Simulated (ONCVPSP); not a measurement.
# Lr, ONCV: a sweep of the radius of the f waves, part 2 of 3

One potential is built and tested. Then the radius of the f waves is changed, to learn what it costs or gains.

ONCVPSP 4.0.1; first potential LDA (Perdew-Wang 92), scalar-relativistic. Earlier steps stand in the parts before.

## (6) Changed: radius of the f waves (bohr) = 1.46

The input, Lr.dat:

```
# ATOM AND REFERENCE CONFIGURATION
# atsym  z   nc   nv     iexc    psfile
  Lr 103.00   13    3  -001012      upf
#
#   n    l    f
    1    0    2.00
    2    0    2.00
    2    1    6.00
    3    0    2.00
    3    1    6.00
    3    2   10.00
    4    0    2.00
    4    1    6.00
    4    2   10.00
    4    3   14.00
    5    0    2.00
    5    1    6.00
    5    2   10.00
    5    3   14.00
    6    0    2.00
    6    1    6.00
#
# PSEUDOPOTENTIAL AND OPTIMIZATION
# lmax
    3
#
#   l,   rc,      ep,       ncon, nbas, qcut
    0    1.90    0.00    4    8    7.70
    1    2.05    0.00    4    8    8.20
    2    1.75    0.30    5    8    4.60
    3    1.46    0.00    4    9   13.00
#
# LOCAL POTENTIAL
# lloc, lpopt,  rc(5),   dvloc0
    4    5    0.90    4.00
#
# VANDERBILT-KLEINMAN-BYLANDER PROJECTORs
# l, nproj, debl
    0    1    2.30
    1    2    3.00
    2    3    2.00
    3    2    2.70
#
# MODEL CORE CHARGE
# icmod, fcfact, rcfact
    3    3.25    1.30
#
# LOG DERIVATIVE ANALYSIS
# epsh1, epsh2, depsh
   -5.00    5.00    0.04
#
# OUTPUT GRID
# rlmax, drl
    6.00    0.01
#
# TEST CONFIGURATIONS
# ncnf
    4
# nvcnf
#   n    l    f
    5
    5    3   14.00
    6    0    2.00
    6    1    6.00
    7    0    2.00
    7    1    1.00
#
    4
    5    3   14.00
    6    0    2.00
    6    1    6.00
    7    0    2.00
#
    4
    5    3   14.00
    6    0    2.00
    6    1    6.00
    7    0    1.00
#
    3
    5    3   13.00
    6    0    2.00
    6    1    6.00
#
```

The run is started by

```
$ oncvpsp.x < Lr.dat > Lr.out
```

What the program wrote to Lr.out (without the consistency checks and plot data):

```text
ONCVPSP  (Optimized Norm-Conservinng Vanderbilt PSeudopotential)
scalar-relativistic version 4.0.1

[... all-electron levels as in step 2 ...]

Begin loop to  construct optimized pseudo wave functions
and semi-local pseudopoentials for all angular momenta

Calculating optimized projector #   1

 for l=   0

    Fraction of norm inside rc  0.960459
    Optimizing pswf for qcut=   7.70 a_B^-1,  ecut=  29.66 Ha
    Residual kinetic energy error=  8.23D-08 Ha

    Energy error per electron        Cutoff
         Ha          eV             Ha
         0.01000     0.27211       14.66
         0.00100     0.02721       18.76
         0.00010     0.00272       22.18
         0.00001     0.00027       24.94

   Wellstate for l =  1  n =  9
     eigenvalue =   0.9506
     asymptotic potential =   1.4506
     half-point radius =  4.8380

Calculating optimized projector #   1

 for l=   1

    Fraction of norm inside rc  0.874832
    Optimizing pswf for qcut=   8.20 a_B^-1,  ecut=  33.65 Ha
    Residual kinetic energy error=  1.76D-08 Ha

    Energy error per electron        Cutoff
         Ha          eV             Ha
         0.01000     0.27211       12.97
         0.00100     0.02721       18.44
         0.00010     0.00272       22.57
         0.00001     0.00027       25.77

Calculating optimized projector #   2

 for l=   1

    Fraction of norm inside rc  0.054210
    Optimizing pswf for qcut=   8.20 a_B^-1,  ecut=  33.65 Ha
    Residual kinetic energy error=  2.53D-08 Ha

    Energy error per electron        Cutoff
         Ha          eV             Ha
         0.01000     0.27211       10.18
         0.00100     0.02721       18.01
         0.00010     0.00272       22.84
         0.00001     0.00027       26.58

WARNING wellstate: moderately localized bound state found for n= 6 l=  2
WARNING scattering state with energy  0.05000000
WARNING will be used for the first projector

   Wellstate for l =  2  n =  7
     eigenvalue =   0.0500
     asymptotic potential =   0.5500
     half-point radius =  3.2006

   Wellstate for l =  2  n =  8
     eigenvalue =   2.0500
     asymptotic potential =   2.5500
     half-point radius =  3.0765

   Wellstate for l =  2  n =  9
     eigenvalue =   4.0500
     asymptotic potential =   4.5500
     half-point radius =  3.2397

Calculating optimized projector #   1

 for l=   2

    Fraction of norm inside rc  0.102660
    Optimizing pswf for qcut=   4.59 a_B^-1,  ecut=  10.55 Ha
    Residual kinetic energy error=  8.71D-04 Ha

    Energy error per electron        Cutoff
         Ha          eV             Ha
         0.01000     0.27211        5.60
         0.00100     0.02721        8.69
         0.00010     0.00272       41.62
         0.00001     0.00027       64.18

Calculating optimized projector #   2

 for l=   2

    Fraction of norm inside rc  0.059036
    Optimizing pswf for qcut=   4.59 a_B^-1,  ecut=  10.55 Ha
    Residual kinetic energy error=  2.59D-03 Ha

    Energy error per electron        Cutoff
         Ha          eV             Ha
         0.01000     0.27211        7.45
         0.00100     0.02721       29.57
         0.00010     0.00272       87.93
         0.00001     0.00027      100.31

Calculating optimized projector #   3

 for l=   2

    Fraction of norm inside rc  0.042467
    Optimizing pswf for qcut=   4.59 a_B^-1,  ecut=  10.55 Ha
    Residual kinetic energy error=  5.96D-03 Ha

    Energy error per electron        Cutoff
         Ha          eV             Ha
         0.01000     0.27211        9.66
         0.00100     0.02721       20.03
         0.00010     0.00272      115.78
         0.00001     0.00027      129.09

   Wellstate for l =  3  n =  7
     eigenvalue =   1.3098
     asymptotic potential =   1.8098
     half-point radius =  3.2262

Calculating optimized projector #   1

 for l=   3

    Fraction of norm inside rc  0.872231
    Optimizing pswf for qcut=  13.00 a_B^-1,  ecut=  84.47 Ha
    Residual kinetic energy error=  2.11D-07 Ha

    Energy error per electron        Cutoff
         Ha          eV             Ha
         0.01000     0.27211       54.65
         0.00100     0.02721       63.60
         0.00010     0.00272       70.72
         0.00001     0.00027       76.33

Calculating optimized projector #   2

 for l=   3

    Fraction of norm inside rc  0.040609
    Optimizing pswf for qcut=  13.00 a_B^-1,  ecut=  84.47 Ha
    Residual kinetic energy error=  1.94D-07 Ha

    Energy error per electron        Cutoff
         Ha          eV             Ha
         0.01000     0.27211       46.76
         0.00100     0.02721       58.59
         0.00010     0.00272       67.73
         0.00001     0.00027       74.97

Construct Vanderbilt / Kleinmman-Bylander projectors

B matrix Hermiticity error, ll=   1
   1   2    2.7917E-04

  Orthonormal projector coefficients  1.6244E+01  1.4211E+00

B matrix Hermiticity error, ll=   2
   1   2    1.0274E-04
   1   3   -1.8690E-04
   2   3    9.7777E-05

  Orthonormal projector coefficients -5.4372E+01  1.2054E+01  1.8859E+00

B matrix Hermiticity error, ll=   3
   1   2   -4.5725E-04

  Orthonormal projector coefficients -3.4704E+00 -2.4583E+00

Model core correction analysis
  based on d2Exc/dn_idn_j

d2excae - all-electron derivatives

   -1.587648D-02   -1.406466D-02   -1.022321D-02
   -1.406459D-02   -1.974408D-02   -1.622048D-02
   -1.022308D-02   -1.622039D-02   -1.939369D-02

d2excps - pseudofunction derivatives with no core correction

   -2.752946D-02   -2.189085D-02   -1.400712D-02
   -2.189089D-02   -2.229657D-02   -1.770548D-02
   -1.400706D-02   -1.770540D-02   -2.026725D-02

rms 2nd derivative error    5.760186E-03

rmatch, rhocmatch    0.7996   35.8052

Teter function model core charge with specified parameters

d2excps - pseudofunction derivatives with core correction

   -2.127703D-02   -1.806282D-02   -1.255848D-02
   -1.806279D-02   -1.949092D-02   -1.656380D-02
   -1.255837D-02   -1.656370D-02   -1.967756D-02

rms 2nd derivative error    2.836750E-03

Pseudoatom total energy -224.715193

Diagnostic tests using Vanderbilt-Kleinman-Bylander pseudopotentials
  1 or more projectors used as specified by nproj input data

   l    rcore       rmatch      e in        delta e   norm test  slope test

   0   1.9036420   1.9614407  -3.5797069   0.0000013   1.0000043   0.9999932

   1   2.0575908   2.1200638  -2.0494486   0.0000006   1.0001557   1.0001645
   1   2.0575908   2.1200638   0.9505514   0.0000464   1.0002473   1.0002473

   2   1.7507073   1.8038626   0.0500000   0.0000145   1.0002578   1.0002578
   2   1.7507073   1.8038626   2.0500000   0.0000035   1.0004314   1.0004314
   2   1.7507073   1.8038626   4.0500000   0.0001013   1.0004948   1.0004948

   3   1.4631004   1.5075233  -1.3901583  -0.0000111   1.0003163   1.0003221
   3   1.4631004   1.5075233   1.3098417   0.0000834   1.0005177   1.0005177

 Testing for bound ghosts
   n   l    E NL Schr. Eq   E Basis Diag.   E Cutoff

       0                      -17.424164     52.68  WARNING - GHOST(-)
   1   0       -3.579706       -3.579688     52.68

       1                       -4.725878     71.78  WARNING - GHOST(-)
   2   1       -2.049448       -2.049443     71.78

       2                       -4.366397    145.02  WARNING - GHOST(-)
       2                       -0.874620    145.02  WARNING - GHOST(-)
       2                       -0.058401    145.02  WARNING - GHOST(-)

   4   3       -1.390169       -1.389986    230.97

 Testing for highly-localized positive-energy ghosts
       l    <radius>/rc     E Basis Diag.   E Cutoff

       2        0.330299        9.906018    145.02  WARNING - GHOST(+)

Test configuration 0

   n   l     f        eae           eps        diff
   1   0  2.0000-5669.11658231
   2   0  2.0000-1110.01231022
   2   1  6.0000 -876.39957891
   3   0  2.0000 -290.59526924
   3   1  6.0000 -227.46450038
   3   2 10.0000 -182.75018360
   4   0  2.0000  -79.36182379
   4   1  6.0000  -58.88491898
   4   2 10.0000  -41.85501017
   4   3 14.0000  -24.95488239
   5   0  2.0000  -19.32842055
   5   1  6.0000  -12.68622229
   5   2 10.0000   -6.76106821
   5   3 14.0000   -1.39015829   -1.39016939   -1.11D-05
   6   0  2.0000   -3.57970688   -3.57970560    1.27D-06
   6   1  6.0000   -2.04944857   -2.04944795    6.18D-07

    Total energies and differences
      AE_ref= -3.75296279D+04  AE_tst= -3.75296279D+04  dif=  0.00D+00
      PS_ref= -2.24715193D+02  PS_tst= -2.24715193D+02  dif=  3.98D-13
      PSP excitation error= -3.98D-13

Test configuration 1

psatom: WARNING lschvkbb convergence error n,l,iter=   2   0   2
ea(ii),et,emin,emax -9.437243E-01 -1.038097E+00 -1.038097E+00 -1.038097E+00
run_config: WARNING for fully non-local PS atom, stg. 2
 WARNING no output for configuration 2

Test configuration 2

psatom: WARNING lschvkbb convergence error n,l,iter=   2   0   2
ea(ii),et,emin,emax -9.437243E-01 -1.038097E+00 -1.038097E+00 -1.038097E+00
run_config: WARNING for fully non-local PS atom, stg. 2
 WARNING no output for configuration 3

Test configuration 3

psatom: WARNING lschvkbb convergence error n,l,iter=   2   0   2
ea(ii),et,emin,emax -9.437243E-01 -1.038097E+00 -1.038097E+00 -1.038097E+00
run_config: WARNING for fully non-local PS atom, stg. 2
 WARNING no output for configuration 4

Test configuration 4

   n   l     f        eae           eps        diff
   1   0  2.0000-5669.80618788
   2   0  2.0000-1110.71271193
   2   1  6.0000 -877.09970799
   3   0  2.0000 -291.30705708
   3   1  6.0000 -228.17635015
   3   2 10.0000 -183.46176816
   4   0  2.0000  -80.07065494
   4   1  6.0000  -59.59298966
   4   2 10.0000  -42.56296697
   4   3 14.0000  -25.66430989
   5   0  2.0000  -20.03059619
   5   1  6.0000  -13.38283203
   5   2 10.0000   -7.44760726
   5   3 13.0000   -2.03567409   -2.03363634    2.04D-03
   6   0  2.0000   -4.19278863   -4.19720748   -4.42D-03
   6   1  6.0000   -2.60637232   -2.60693970   -5.67D-04

    Total energies and differences
      AE_ref= -3.75296279D+04  AE_tst= -3.75279173D+04  dif=  1.71D+00
      PS_ref= -2.24715193D+02  PS_tst= -2.23007438D+02  dif=  1.71D+00
      PSP excitation error=  2.82D-03
```

Run time: 5.5 s. Hardware: 1 thread, shared host.

The projector energies used in the d channel were 0.050, 2.050, 4.050 Ha; the program set a typed value aside.

3 tests gave no usable energy difference (5f14 6s2 6p6 7s2 7p1; 5f14 6s2 6p6 7s2; 5f14 6s2 6p6 7s1).

Excitation and ionisation energies from 5f14 6s2 6p6, with the error of the potential.

```tsv
valence configuration	charge	ΔE all-electron (eV)	error AE − PS (meV)
5f13 6s2 6p6	+4	46.547	+77
```

Compared with the first run, the loose cutoff goes from 70 Ha to 64 Ha, the largest error in the tests that it solved is +77 meV (5f13 6s2 6p6) and a bound ghost remains (s, p, d).

(Continued in part 3 of 3.)
